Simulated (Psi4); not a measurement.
# CsI (SMILES [I][Cs]) at CAM-B3LYP/def2-TZVP (core potential)

What is the energy change on altering one bond length of CsI at CAM-B3LYP/def2-TZVP (core potential)? 

The results are computed with Psi4 1.11.

2 further runs of the same task are left out: 2 that didn't finish.

## Step 1: The system as given

CsI: 2 atoms, total charge 0, spin state singlet. SMILES: `[I][Cs]`. The bond length is the measured one.

Bond lengths: I1–Cs2 3.315 Å.

## Step 2: A single-point energy at CAM-B3LYP/def2-TZVP (core potential)

csi.xyz reads:

```xyz
2
CsI
I      0.000000     0.000000     0.000000
Cs     0.000000     0.000000     3.315192
```

run.py reads:

```python
import numpy as np
from ase.calculators.psi4 import Psi4
from ase.io import read

mol = read('csi.xyz')
calc = Psi4(atoms=mol, method='cam-b3lyp', basis='def2-TZVP', memory='1600MB', num_threads=1, charge=0, multiplicity=1, label='calc')
calc.psi4.set_options({'puream': True, 'e_convergence': 1e-09, 'd_convergence': 1e-08, 'scf_type': 'pk', 'dft_radial_points': 99, 'dft_spherical_points': 590})
mol.calc = calc

print(f'energy: {mol.get_potential_energy():.6f} eV')
```

Launch:

```console
$ python run.py
```

calc.dat:

```text
[...]
    !!!  WARNING: ECP capability is in beta. Please check occupations closely.  !!!
[...]
  Running in c1 symmetry.
[...]
  Nuclear repulsion =   35.914925108636240
[...]
  Multiplicity = 1
[...]
  Nalpha       = 17
  Nbeta        = 17
[...]
    Number of basis functions: 79
[...]
   @RKS iter   1:  -317.58617414834202   -2.84641e+00   1.08823e-02 DIIS/ADIIS
[...]
   @RKS iter  11:  -317.92605469644394   -2.33058e-11   5.34585e-09 DIIS
[...]
    Orbital Energies [Eh]
    ---------------------
    Doubly Occupied:
       1A     -6.804744     2A     -4.823553     3A     -4.823141
       4A     -4.823141     5A     -1.871143     6A     -1.870828
       7A     -1.870828     8A     -1.870339     9A     -1.870338
      10A     -1.156479    11A     -0.666646    12A     -0.615302
      13A     -0.615302    14A     -0.602347    15A     -0.247152
      16A     -0.240895    17A     -0.240895
[...]
  @RKS Final Energy:  -317.92605469644394
   => Energetics <=
    Nuclear Repulsion Energy =             35.9149251086362398
    One-Electron Energy =                -625.5841484755869715
    Two-Electron Energy =                 289.9790570000709522
    DFT Exchange-Correlation Energy =     -18.2358883295641512
    Empirical Dispersion Energy =           0.0000000000000000
    VV10 Nonlocal Energy =                  0.0000000000000000
    Total Energy =                       -317.9260546964439413
[...]
 Multipole Moments:
 ------------------------------------------------------------------------------------
     Multipole            Electronic (a.u.)      Nuclear  (a.u.)        Total (a.u.)
 ------------------------------------------------------------------------------------
 L = 1.  Multiply by 2.5417464519 to convert [e a0] to [Debye]
 Dipole X            :         -0.0000000            0.0000000           -0.0000000
 Dipole Y            :         -0.0000000            0.0000000           -0.0000000
 Dipole Z            :         57.1971470          -52.5783704            4.6187766
 Magnitude           :                                                    4.6187766
[...]
```

On the terminal:

```text
energy: -8651.208602 eV
```

Run time: 5.4 s. Hardware: 1 thread of AMD EPYC 9R45 (Zen 5), shared host; peak memory 0.53 GiB.

## Step 3: The distorted shape: energy and gradient at CAM-B3LYP/def2-TZVP (core potential)

calc.py reads:

```python
import psi4

psi4.set_memory(1600000000)
psi4.set_num_threads(1)
psi4.core.set_output_file('csi.out', False)

mol = psi4.geometry("""
0 1
I      0.000000     0.000000    -3.978208
Cs     0.000000     0.000000     3.315192
units angstrom
symmetry c1
""")

psi4.set_options({
    'basis': 'def2-TZVP',
    'puream': True,
    'e_convergence': 1e-09,
    'd_convergence': 1e-08,
    'scf_type': 'pk',
    'dft_radial_points': 99,
    'dft_spherical_points': 590,
})

e_tot, wfn = psi4.gradient('cam-b3lyp', molecule=mol, return_wfn=True)
print('gradient / Eh bohr^-1')
print(e_tot.np.round(6))
print(f'energy = {wfn.energy():.10f} Eh')
```

Launch:

```console
$ python calc.py
```

csi.out:

```text
[...]
    !!!  WARNING: ECP capability is in beta. Please check occupations closely.  !!!
[...]
  Running in c1 symmetry.
[...]
  Nuclear repulsion =   16.325016096847836
[...]
  Multiplicity = 1
[...]
  Nalpha       = 17
  Nbeta        = 17
[...]
    Number of basis functions: 79
[...]
   @RKS iter   1:  -317.47390265694594   -2.89468e+00   1.11855e-02 DIIS/ADIIS
[...]
   @RKS iter  14:  -317.84576417903764   -2.24532e-11   4.09746e-09 DIIS
[...]
    Orbital Energies [Eh]
    ---------------------
    Doubly Occupied:
       1A     -6.720017     2A     -4.739220     3A     -4.738199
       4A     -4.738199     5A     -1.786417     6A     -1.786131
       7A     -1.786131     8A     -1.785274     9A     -1.785272
      10A     -1.259294    11A     -0.714197    12A     -0.714197
      13A     -0.712978    14A     -0.570042    15A     -0.156845
      16A     -0.156201    17A     -0.156201
[...]
  @RKS Final Energy:  -317.84576417903764
   => Energetics <=
    Nuclear Repulsion Energy =             16.3250160968478362
    One-Electron Energy =                -587.6788758537741160
    Two-Electron Energy =                 271.7131449774585690
    DFT Exchange-Correlation Energy =     -18.2050493995700009
    Empirical Dispersion Energy =           0.0000000000000000
    VV10 Nonlocal Energy =                  0.0000000000000000
    Total Energy =                       -317.8457641790376442
[...]
 Multipole Moments:
 ------------------------------------------------------------------------------------
     Multipole            Electronic (a.u.)      Nuclear  (a.u.)        Total (a.u.)
 ------------------------------------------------------------------------------------
 L = 1.  Multiply by 2.5417464519 to convert [e a0] to [Debye]
 Dipole X            :         -0.0000000            0.0000000           -0.0000000
 Dipole Y            :         -0.0000000            0.0000000           -0.0000000
 Dipole Z            :        128.6653285         -115.6720597           12.9932688
 Magnitude           :                                                   12.9932688
[...]
  -Total Gradient:
     Atom            X                  Y                   Z
    ------   -----------------  -----------------  -----------------
       1        0.000000000002     0.000000000002    -0.005969241746
       2       -0.000000000002    -0.000000000002     0.005977528737
[...]
```

On the terminal:

```text
gradient / Eh bohr^-1
[[ 0.        0.       -0.005969]
 [-0.       -0.        0.005978]]
energy = -317.8457641790 Eh
```

Wall time 8.7 s (1 thread of AMD EPYC 9R45 (Zen 5), shared host); peak memory 0.47 GiB.

## Step 4: Results

Level: CAM-B3LYP/def2-TZVP (core potential).

```
                                                          quantity          value
                                         first shape: total energy  -317.92605 Eh
                                        first shape: dipole moment        11.74 D
                                          first shape: HOMO energy       -6.56 eV
                                          first shape: LUMO energy       -0.90 eV
                                        first shape: HOMO–LUMO gap        5.65 eV
                                     distorted shape: total energy  -317.84576 Eh
                                    distorted shape: dipole moment        33.03 D
                                      distorted shape: HOMO energy       -4.25 eV
                                      distorted shape: LUMO energy       -2.58 eV
                                    distorted shape: HOMO–LUMO gap        1.67 eV
                         distorted shape: largest force on an atom     0.307 eV/Å
energy change with the I1–Cs2 bond stretched from 3.315 to 7.293 Å       2.185 eV
```

What this shows: With the I1–Cs2 bond stretched from 3.315 to 7.293 Å the energy rises by 2.18 eV (211 kJ/mol). The first shape isn't relaxed at this level, so the change isn't measured from a minimum.
